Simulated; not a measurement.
# TaTi2Si3: a trial structure relaxed, part 2 of 2

Where does this trial cell of TaTi2Si3 go when cell and atoms are let free?

DFT PBE, scalar-relativistic, plane waves, PAW. Earlier steps stand in the parts before.

## 4. Coarse relaxation, continued

The end of the coarse run is made exact in the group found at a tolerance of 0.06 Å and reduced to its primitive cell.

input.yaml reads:

```yaml
crystal:
  lattice:
    - [4.7392130941, 0.0, 0.0]
    - [0.0, 4.7392130941, 0.0]
    - [0.0, 0.0, 7.2289890106]
  atoms:
    - { symbol: Ti, position: [0.0, 0.5, 0.5] }
    - { symbol: Ti, position: [0.5, 0.0, 0.5] }
    - { symbol: Ta, position: [0.0, 0.0, 0.0] }
    - { symbol: Si, position: [0.0, 0.0, 0.6635671444] }
    - { symbol: Si, position: [0.0, 0.0, 0.3364328556] }
    - { symbol: Si, position: [0.5, 0.5, 0.5] }
basis:
  ecutwfc: 420
kpoints:
  mp_grid: { grid: [4, 4, 4] }
hamiltonian:
  xc: pbe
scf:
  occupations: { method: gaussian, width: 0.1 }
  lower_state_search: "off"
output:
  forces: true
  stress: true
  eigenvalues: true
relax:
  adjacent_minimum: "off"
  f_tol: 0.04
  max_steps: 70
  cell: { stress_tol: 0.4 }
```

Command:

```bash
$ dft run input.yaml --threads 1 --pin off --max-ram 2560MiB --backend cpu --events-out ev --progress --plain --runs-dir out
```

Output (excerpt; [...] marks lines left out):

```text
[...]
relax step   5: F+E_penalty+E_count = -16833.15790532 eV  Δ(F+E_penalty+E_count) = +7.200e-5 eV  max|allowed force component| = 3.260e-2 eV/Å  Δτ_max = 0.0000 Å  P = +0.028 GPa  Ω = 161.352 Å³  stress off target by 5.80e-2 GPa  SCF on the basis re-selected at this cell (its energy is not [...]
SCF converged after 5 iterations
Free energy (F): -16833.157905 eV
[...]
E sigma→0 (E₀):  -16833.129538 eV
Entropy (-TS):   -0.056736 eV (-9.456 meV/atom)
Fermi energy:    6.058878 eV
[...]
--- Forces (eV/Å), atoms counted from 1 ---
  atom   1  Ti    -0.00000000     0.00000000     0.00000000
  atom   2  Ti    -0.00000000     0.00000000     0.00000000
  atom   3  Ta     0.00000000     0.00000000     0.00000000
  atom   4  Si     0.00000000     0.00000000    -0.03260278
  atom   5  Si    -0.00000000     0.00000000     0.03260278
[...]
  P = ⅓ Tr σ = 0.0278 GPa (0.278 kbar)
--- Band table (eV; the first three rows and the last of 18) ---
[...]
--- Relaxed structure (4 steps of the walk, 4 accepted, 1 SCFs on fresh bases) ---
  F+E_penalty+E_count = -16833.15790532 eV   max|allowed force component| = 3.260e-2 eV/Å   (the final SCF, on the basis selected at the relaxed cell)
  cell:  # Å, volume = 161.3519 Å³
    - [4.7752027417158205, 3.5552950165712917e-34, 0.0]
    - [3.5552950165712917e-34, 4.7752027417158205, 0.0]
    - [0.0, 0.0, 7.076044572640257]
  atoms:
    - { symbol: Ti, position: [1.0781287969378643e-35, 0.5, 0.5000000000000001] }
    - { symbol: Ti, position: [0.5, -6.300108460633921e-37, 0.5000000000000001] }
    - { symbol: Ta, position: [-1.521286032489012e-36, -6.2008941541671685e-37, 7.998921533993898e-20] }
    - { symbol: Si, position: [-7.275715807556144e-37, 1.2848252687434376e-36, 0.6609561937911337] }
    - { symbol: Si, position: [-1.9975147035290504e-36, 1.488214597000125e-38, 0.3390438062088665] }
    - { symbol: Si, position: [0.5, 0.5, 0.5000000000000001] }
```

It took 36 s on 1 thread of Arm Neoverse V1, shared host; peak memory 0.43 GiB.

## 5. Spin check on a coarse mesh

input.yaml reads:

```yaml
crystal:
  lattice:
    - [4.7752027417, 0.0, 0.0]
    - [0.0, 4.7752027417, 0.0]
    - [0.0, 0.0, 7.0760445726]
  atoms:
    - { symbol: Ti, position: [0.0, 0.5, 0.5], spin: 1.0 }
    - { symbol: Ti, position: [0.5, 0.0, 0.5], spin: 1.0 }
    - { symbol: Ta, position: [0.0, 0.0, 0.0] }
    - { symbol: Si, position: [0.0, 0.0, 0.6609561938] }
    - { symbol: Si, position: [0.0, 0.0, 0.3390438062] }
    - { symbol: Si, position: [0.5, 0.5, 0.5] }
basis:
  ecutwfc: 420
kpoints:
  mp_grid: { grid: [4, 4, 4] }
hamiltonian:
  xc: pbe
scf:
  occupations: { method: gaussian, width: 0.1 }
  lower_state_search: "off"
output:
  forces: true
  stress: true
  eigenvalues: true
  populations: true
magnetization:
  spin_polarized: true
```

Command:

```bash
$ dft run input.yaml --threads 1 --pin off --max-ram 2560MiB --backend cpu --events-out ev --progress --plain --runs-dir out
```

Output (excerpt; [...] marks lines left out):

```text
[...]
SCF converged after 23 iterations
Magnetization: 1.4593 μB (25.2296 up, 23.7704 down)
Absolute magnetization: 1.5665 μB (∫|ρ↑−ρ↓|, with the PAW one-centre terms)
Spin contamination: 0.0484 ħ² per cell (⟨S²⟩ above its minimum at these occupations)
Per-site moments (μB) at R_I (Å): [(0.0668442012398444, 0.984885565475625), (0.06684420123984458, 0.984885565475625), (0.5361388535000772, 0.9896242474532518), (-0.0029809454709016107, 0.9396198912909963), (-0.0029809454709015886, 0.9396198912909963), (0.020684206262228246, 0.984885565475625)]
Free energy (F): -16833.220576 eV
[...]
E sigma→0 (E₀):  -16833.210133 eV
Entropy (-TS):   -0.020886 eV (-3.481 meV/atom)
Fermi energy:    6.070807 eV
[...]
--- Forces (eV/Å), atoms counted from 1 ---
  atom   1  Ti     0.00000000     0.00000000     0.00000000
  atom   2  Ti    -0.00000000     0.00000000     0.00000000
  atom   3  Ta    -0.00000000     0.00000000     0.00000000
  atom   4  Si     0.00000000     0.00000000    -0.04594096
  atom   5  Si     0.00000000     0.00000000     0.04594096
  atom   6  Si     0.00000000     0.00000000     0.00000000
[...]
--- Stress (GPa, compression-positive) ---
        0.083926       0.000000       0.000000
        0.000000       0.083926       0.000000
        0.000000       0.000000       0.658769
  P = ⅓ Tr σ = 0.2755 GPa (2.755 kbar)
--- Band table (eV; the first three rows and the last of 36) ---
[...]
--- Löwdin populations: 6 sites ---
  site symbol       q [e]    m [muB]
     0     Ti     11.4248     0.1087
     1     Ti     11.4248     0.1087
     2     Ta     12.5813     1.1646
     3     Si      4.4056    -0.0191
     4     Si      4.4056    -0.0191
     5     Si      4.3546     0.0540
  spilling = 0.008233 (of n_electrons = 49.000000)
```

Wall time 31 s (1 thread of Arm Neoverse V1, shared host); peak memory 0.48 GiB.

By site:

```
atom  moment in the atom's sphere (μB)  Löwdin electrons
 Ti1                              0.07             11.42
 Ti2                              0.07             11.42
 Ta3                              0.54             12.58
 Si4                              0.00              4.41
 Si5                              0.00              4.41
 Si6                              0.02              4.35
```

The Löwdin counts miss 0.40 of the 49 electrons, which the atomic orbitals do not span, so they are no charges.

The same cell is solved with trial moments on Ti. The largest site moment that stays is 0.54 μB and the cell's total 1.46 μB. The workflow keeps spin only above 0.25 μB on a site, so spin is kept from here on.

## 6. Final relaxation

The end of the coarse run is made exact in the group found at a tolerance of 0.06 Å and reduced to its primitive cell.

input.yaml reads:

```yaml
crystal:
  lattice:
    - [4.7752027417, 0.0, 0.0]
    - [0.0, 4.7752027417, 0.0]
    - [0.0, 0.0, 7.0760445726]
  atoms:
    - { symbol: Ti, position: [0.0, 0.5, 0.5] }
    - { symbol: Ti, position: [0.5, 0.0, 0.5] }
    - { symbol: Ta, position: [0.0, 0.0, 0.0], spin: 0.59 }
    - { symbol: Si, position: [0.0, 0.0, 0.6609561938] }
    - { symbol: Si, position: [0.0, 0.0, 0.3390438062] }
    - { symbol: Si, position: [0.5, 0.5, 0.5] }
basis:
  ecutwfc: 420
kpoints:
  mp_grid: { grid: [8, 8, 6] }
hamiltonian:
  xc: pbe
scf:
  occupations: { method: gaussian, width: 0.1 }
output:
  forces: true
  stress: true
  eigenvalues: true
  populations: true
  write_density: true
  write_potential: true
  elf: true
  volumetric_format: npy
magnetization:
  spin_polarized: true
relax:
  adjacent_minimum: "off"
  f_tol: 0.01
  max_steps: 80
  cell: { stress_tol: 0.05 }
```

Command:

```bash
$ dft run input.yaml --threads 1 --pin off --max-ram 2560MiB --backend cpu --events-out ev --progress --plain --runs-dir out
```

Output (excerpt; [...] marks lines left out):

```text
Warning: RAYON_NUM_THREADS=1 ignored (pool sized by the plan → 1); use --threads N
[...]
[... 5 set-up lines as earlier in the session ...]
[...]
Crystal: 6 atoms, lattice volume = 161.352 Å³
Basis set: ecut = 420 eV, 3159 PW (Γ), exchange–correlation on 64×64×96 points (8 copies of the dense FFT grid, shifted against one another)
Bands: 31, of which v1, the nominal top of the filled ones, is band 25 counted from 1 (24 counted from 0)
[... 1 set-up line as earlier in the session ...]
Space group: P4/mmm (ITA 123), of the structure as read, at distance tolerance 5.4e-5 Å
[...]
  cell:  # Å, volume = 161.7911 Å³
    - [4.778210330527045, 2.1116288347398225e-35, 0.0]
    - [2.1116288347398225e-35, 4.778210330527045, 0.0]
    - [0.0, 0.0, 7.086375543569899]
  atoms:
    - { symbol: Ti, position: [-7.386016955845692e-37, 0.49999999999999994, 0.49999999999999994] }
    - { symbol: Ti, position: [0.49999999999999994, 3.7335233605441413e-38, 0.49999999999999994] }
    - { symbol: Ta, position: [3.6483908223778826e-37, 3.9796897359646286e-38, 0.0] }
    - { symbol: Si, position: [2.0667718603012183e-37, 3.9796897359646286e-38, 0.6608439608143204] }
    - { symbol: Si, position: [2.0667718603012183e-37, 3.9796897359646286e-38, 0.33915603918567955] }
    - { symbol: Si, position: [0.49999999999999994, 0.49999999999999994, 0.49999999999999994] }
--- Löwdin populations: 6 sites ---
  site symbol       q [e]    m [muB]
     0     Ti     11.4279     0.0505
     1     Ti     11.4279     0.0505
     2     Ta     12.5889     0.9813
     3     Si      4.3972    -0.0225
     4     Si      4.3972    -0.0225
     5     Si      4.3595     0.0290
  spilling = 0.008193 (of n_electrons = 49.000000)
```

It took 4 min on 1 thread of Arm Neoverse V1, shared host; peak memory 0.74 GiB.

Relaxation path:

| step | energy from step 1 (eV/cell) | largest force component (eV/Å) | pressure (GPa) | volume (Å³) |
| --- | --- | --- | --- | --- |
| 1 | 0.0000 | 0.0217 | 0.16 | 161.35 |
| 2 | -0.0002 | 0.0116 | 0.02 | 161.74 |
| 3 | -0.0002 | 0.0036 | 0.00 | 161.79 |
| 4 | -0.0003 | 0.0036 | 0.00 | 161.79 |

Step 1 is the start. Step 4 repeats the geometry before it on a plane-wave basis chosen anew for that cell, so its energy need not be comparable with the rows above.

|  | before | after | change |
| --- | --- | --- | --- |
| a (Å) | 4.775 | 4.778 | +0.1 % |
| b (Å) | 4.775 | 4.778 | +0.1 % |
| c (Å) | 7.076 | 7.086 | +0.1 % |
| volume (Å³/atom) | 26.89 | 26.97 | +0.3 % |
| shortest distance (Å) | 2.278 | 2.280 | +0.1 % |
| space group (0.01 Å) | P4/mmm | P4/mmm | same |

Forces and stress were held to the start's 16 operations: a distortion of lower symmetry was not tested.

Per atom:

```
atom  moment in the atom's sphere (μB)  Löwdin electrons
 Ti1                              0.03             11.43
 Ti2                              0.03             11.43
 Ta3                              0.45             12.59
 Si4                             -0.01              4.40
 Si5                             -0.01              4.40
 Si6                              0.01              4.36
```

The Löwdin counts miss 0.40 of the 49 electrons, which the atomic orbitals do not span, so they are no charges.

Density in a lattice plane of the grid's cell (edges 4.78 and 7.09 Å, at 0.000 of the third edge), which holds Ti and Ta and Si.

Ten even steps from ' ' (0.03 e/Å³) to '@' (10.21 e/Å³):
```
====::                      ::==
::::                          ::
                                
                                
                                
                                
                                
              ..::..            
            ::++##++::          
            --%%@@%%--          
            ::++##++::          
              ..::..            
                                
                                
                                
                                
                                
::::                          ::
====::                      ::==
::==--..                  ..--==
```
Columns run along the first of these edges and rows up along the second, over one cell in 16 and 20 even steps from the bottom left corner. Atoms in the plane (fractional): Ti at (0.50, 0.50), Ta at (0.00, 0.00), Si at (0.00, 0.66), Si at (0.00, 0.34).

ELF in the same plane.

Ten even steps from ' ' (0.00) to '@' (0.78):
```
**%%@@**--==++++==++++==--**@@%%
%%##++::--======--======--::++##
++++==========--::--==========++
@@@@%%%%##**==::::::==**##%%%%@@
%%@@@@@@@@##==::..::==##@@@@@@@@
++==##@@@@##::      ::##@@@@##==
++--++@@%%==..........==%%@@++--
--==##%%**::--**##**--::**%%##==
##%%%%##----####++####----##%%%%
@@@@%%**::--%%--  --%%--::**%%@@
##%%%%##----####++####----##%%%%
--==##%%**::--**##**--::**%%##==
++--++@@%%==..........==%%@@++--
++==##@@@@##::      ::##@@@@##==
%%@@@@@@@@##==::..::==##@@@@@@@@
@@@@%%%%##**==::::::==**##%%%%@@
++++==========--::--==========++
%%##++::--======--======--::++##
**%%@@**--==++++==++++==--**@@%%
  ==@@%%==++**++++++**++==%%@@==
```
Columns run along the first of these edges and rows up along the second, over one cell in 16 and 20 even steps from the bottom left corner. Atoms in the plane (fractional): Ti at (0.50, 0.50), Ta at (0.00, 0.00), Si at (0.00, 0.66), Si at (0.00, 0.34).

Both are smooth fields of the valence electrons: close to the nuclei they are not physical.

Spin density (up less down) in a lattice plane of the grid's cell (edges 4.78 and 7.09 Å, at 0.000 of the third edge), which holds Ti and Ta and Si.

Ten even steps from '0' (-0.01 e/Å³) to '9' (0.24 e/Å³):
```
2476311000113674
1232110000011232
0011100000001110
0000000000000000
0000000000000000
0000000000000000
0000000000000000
0000000000000000
0000000010000000
0000012111210000
0000000010000000
0000000000000000
0000000000000000
0000000000000000
0000000000000000
0000000000000000
0011100000001110
1232110000011232
2476311000113674
2498321000123894
```
Columns run along the first of these edges and rows up along the second, over one cell in 16 and 20 even steps from the bottom left corner. Atoms in the plane (fractional): Ti at (0.50, 0.50), Ta at (0.00, 0.00), Si at (0.00, 0.66), Si at (0.00, 0.34).

Maxima of ELF outside the ion cores: 0.82 beside Si, off the lines to its neighbours, 1.0 Å from Si; 0.79 on the Si–Ta line, 0.9 Å from Si; 0.72 on the Si–Si line, 1.1 Å from Si.

## 7. A further run, with the input changed

input.yaml reads:

```yaml
crystal:
  lattice:
    - [4.7782103305, 0.0, 0.0]
    - [0.0, 4.7782103305, 0.0]
    - [0.0, 0.0, 7.0863755436]
  atoms:
    - { symbol: Ti, position: [0.0, 0.5, 0.5] }
    - { symbol: Ti, position: [0.5, 0.0, 0.5] }
    - { symbol: Ta, position: [0.0, 0.0, 0.0], spin: 0.59 }
    - { symbol: Si, position: [0.0, 0.0, 0.6608439608] }
    - { symbol: Si, position: [0.0, 0.0, 0.3391560392] }
    - { symbol: Si, position: [0.5, 0.5, 0.5] }
basis:
  ecutwfc: 420
kpoints:
  mp_grid: { grid: [8, 8, 6] }
hamiltonian:
  xc: pbe
scf:
  occupations: { method: gaussian, width: 0.1 }
  lower_state_search: light
  convergence: { dr2_threshold: 0.0001 }
output:
  forces: true
  eigenvalues: true
  stress: true
magnetization:
  spin_polarized: true
```

Command:

```bash
$ dft run input.yaml --threads 1 --pin off --max-ram 2560MiB --backend cpu --events-out ev --progress --plain --runs-dir out
```

Output (excerpt; [...] marks lines left out):

```text
Warning: scf.convergence.dr2_threshold = 1e-4 eV is looser than this run's default, which is 1e-7 eV or tighter. The error in the forces grows as the threshold's square root, so leave the key out unless less accurate forces are enough
Warning: output.stress: scf.convergence.dr2_threshold = 1e-4 eV is looser than the 6e-10 eV advised for a printed stress (1e-10 eV for each atom of the cell: 6). What an SCF threshold leaves in a stress goes as its square root, and in the free energy as the threshold itself, and one [...]
Warning: RAYON_NUM_THREADS=1 ignored (pool sized by the plan → 1); use --threads N
[...]
[... 5 set-up lines as earlier in the session ...]
[...]
Crystal: 6 atoms, lattice volume = 161.791 Å³
Basis set: ecut = 420 eV, 3159 PW (Γ), exchange–correlation on 64×64×96 points (8 copies of the dense FFT grid, shifted against one another)
[...]
SCF converged after 11 iterations
Magnetization: 1.1145 μB (25.0573 up, 23.9427 down)
Absolute magnetization: 1.2451 μB (∫|ρ↑−ρ↓|, with the PAW one-centre terms)
Spin contamination: 0.0663 ħ² per cell (⟨S²⟩ above its minimum at these occupations)
Per-site moments (μB) at R_I (Å): [(0.027191970050416053, 0.9855058806656252), (0.027191970050415824, 0.9855058806656252), (0.45569023328601455, 0.9913971629310883), (-0.006096170761826737, 0.9403355858728237), (-0.00609617076182678, 0.9403355858728237), (0.01050297194048999, 0.9855058806656252)]
Free energy (F): -16833.157464 eV
[...]
E sigma→0 (E₀):  -16833.141855 eV
Entropy (-TS):   -0.031218 eV (-5.203 meV/atom)
Fermi energy:    6.040191 eV
[...]
--- Forces (eV/Å), atoms counted from 1 ---
  atom   1  Ti     0.00000000    -0.00000000     0.00000000
  atom   2  Ti     0.00000000     0.00000000     0.00000000
  atom   3  Ta    -0.00000000    -0.00000000     0.00000000
  atom   4  Si     0.00000000     0.00000000     0.00416593
  atom   5  Si     0.00000000     0.00000000    -0.00416593
  atom   6  Si     0.00000000     0.00000000     0.00000000
[...]
--- Stress (GPa, compression-positive) ---
       -0.001720       0.000000       0.000000
        0.000000      -0.001720       0.000000
        0.000000       0.000000       0.016063
  P = ⅓ Tr σ = 0.0042 GPa (0.042 kbar)
--- Band table (eV; the first three rows and the last of 120) ---
[...]
```

Run time: 61 s. Hardware: 1 thread of Arm Neoverse V1, shared host; peak memory 0.71 GiB.

## 8. A look at that input

The program finished normally, with warnings (force scf threshold loose, stress scf threshold loose). Its log warns: «scf.convergence.dr2_threshold = 1e-4 eV is looser than this run's default, which is 1e-7 eV or tighter. The error in the forces grows as the threshold's square root ...»

The suspect setting: scf.convergence.dr2_threshold is 0.0001. The tolerance lets an unconverged density pass as converged.

The way back: delete scf.convergence.dr2_threshold (the default then holds).

```
    run     ending  energy change  pressure (GPa)  gap (eV)  abs. moment (μB)  force (eV/Å)  cycles   time
 step 6  converged              0             0.0      0.00              1.24          0.00       -  4 min
altered  converged   0.0 meV/atom             0.0      0.00              1.25          0.00      11   61 s
```


## 9. Summary of results

What follows sums up all 2 parts. Changes of volume or cell count from the first structure of part 1.

| quantity | value |
| --- | --- |
| symmetry at the end (tolerance 0.05 Å) | space group P4/mmm (No. 123) |
| conventional cell | a = 4.778 Å, b = 4.778 Å, c = 7.086 Å, α = 90.00°, β = 90.00°, γ = 90.00° |
| volume | 26.97 Å³/atom |
| energy over the elements | +0.98 eV/atom |
| gap on the mesh | none (metal) |
| total moment | 1.11 μB/cell |

**Reading.** The space group P4/mmm (No. 123) is kept, and the volume per atom grows by 59.4 % from the first guess. With a positive formation energy it can't be a ground state. No finished test with a distortion of lower symmetry is shown, so the end may be a saddle point. The runs treat Ta without spin-orbit coupling. Other magnetic orders were not searched.
